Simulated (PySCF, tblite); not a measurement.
**C₄BrF₂N: geometry, infrared bands, NMR shifts and spin-spin couplings**

Wanted: the infrared bands, NMR shifts and spin-spin couplings of C₄BrF₂N (`N#C[C@@]1(F)C(F)=C1Br`), by calculation.

Programs: tblite 0.8.0 and PySCF 2.14.0, with density-fitted response routines of our own. Each step states its level of theory. These are calculated values for one molecule in the gas phase, unless marked as measured. Atoms count from 0, in the outputs and in this text.

### Step 1. The molecule as given

8 atoms, charge 0, multiplicity 1; geometry from: force field or distance geometry start.

Bonds of the start (Å): N0–C1 1.17, C1–C2 1.44, C2–F3 1.38, C2–C4 1.46, C4–F5 1.35, C4–C6 1.33, C6–Br7 1.82, C6–C2 1.46.

### Step 2. Relaxing the molecule with GFN2-xTB

Job settings and geometry (Å):

```
{"job": {"kind": "relax", "xc": "GFN2-xTB", "basis": "xTB"}, "charge": 0, "multiplicity": 1}
N      2.036500    -0.627700    -1.403600
C      1.253600    -0.450900    -0.559000
C      0.316200    -0.253200     0.515400
F      0.737000    -0.770000     1.727900
C     -0.518700     0.940900     0.652300
F     -0.581800     1.973100    -0.220000
C     -1.130900    -0.201600     0.372500
Br    -2.102700    -0.601200    -1.110100
```

Command:

```
$ OMP_NUM_THREADS=1 python probes_run.py task.json out
```

One launch serves the whole session: the jobs run in the order shown.

**Question.** This job is followed by: GFN2-xTB harmonic vibrations, gas phase; GIAO PBE0/pcSseg-1 NMR shielding, non-relativistic, gas phase; B3LYP/pcJ-1 Br:pcSseg-1 indirect spin-spin coupling, non-relativistic, gas phase. Predict these results of the whole session: strongest single infrared mode (GFN2-xTB); zero-point energy (GFN2-xTB); 13C shifts against TMS (PBE0/pcSseg-1); 15N shifts against NH3 (PBE0/pcSseg-1); 19F shifts against CFCl3 (PBE0/pcSseg-1); 79Br shifts against HBr (PBE0/pcSseg-1); surface potential, least and greatest; largest coupling of the table (B3LYP/pcSseg-1+pcJ-1).

As calculated:

| quantity | value |
| --- | --- |
| strongest single infrared mode (GFN2-xTB) | 1136 cm⁻¹, 256 km/mol |
| zero-point energy (GFN2-xTB) | 18.4 kcal/mol |
| 13C shifts against TMS (PBE0/pcSseg-1) | 155.3, 117.4, 99.2, 72.2 ppm |
| 15N shifts against NH3 (PBE0/pcSseg-1) | 312.9 ppm |
| 19F shifts against CFCl3 (PBE0/pcSseg-1) | -133.4, -144.2 ppm |
| 79Br shifts against HBr (PBE0/pcSseg-1) | 492 ppm |
| surface potential, least and greatest | -1.42 V and 1.58 V |
| largest coupling of the table (B3LYP/pcSseg-1+pcJ-1) | 1J(C,F) C4–F5, -553.3 Hz |

Over 51 steps the energy fell by 1.709 eV; of the close pairs, C2–C6 changed most, 1.455 to 1.519 Å. No mode is imaginary among the 18: a minimum at this level. The strongest single mode, at 1136 cm⁻¹, is spread over several atoms, C6, C4, F5, C2 among them. GFN2-xTB is a fitted tight-binding method: band positions and strengths are rough. Its intensities can rank the bands wrongly. C6 stands next to heavy halogen, whose spin-orbit shielding this run leaves out, so the computed shift lies too far downfield, most of all for carbon beside Br or I. At PBE0/pcSseg-1: The widest tensor belongs to Br7: span 1398 ppm, with a paramagnetic part of -990 ppm. By nearest atom (PBE0/pcSseg-1), the HOMO sits on Br7 45 %; C4 21 % and the LUMO on Br7 32 %; C6 25 %. In the run at B3LYP/pcSseg-1+pcJ-1, the largest coupling of the table is C4–F5, -553.3 Hz, of which the Fermi-contact term gives -510.5 Hz. Density functionals describe couplings to fluorine poorly, F–F couplings above all, so those rows are rough. Spin-orbit coupling is left out, which matters for shieldings and couplings at and beside the heavy atoms.

Cost (inputs of 8 atoms), wall time on one thread of Arm Neoverse V1: PBE0/pcSseg-1 NMR shielding in PySCF, 24 s. The times give a sense of scale. The hosts were shared, so the times are rough.
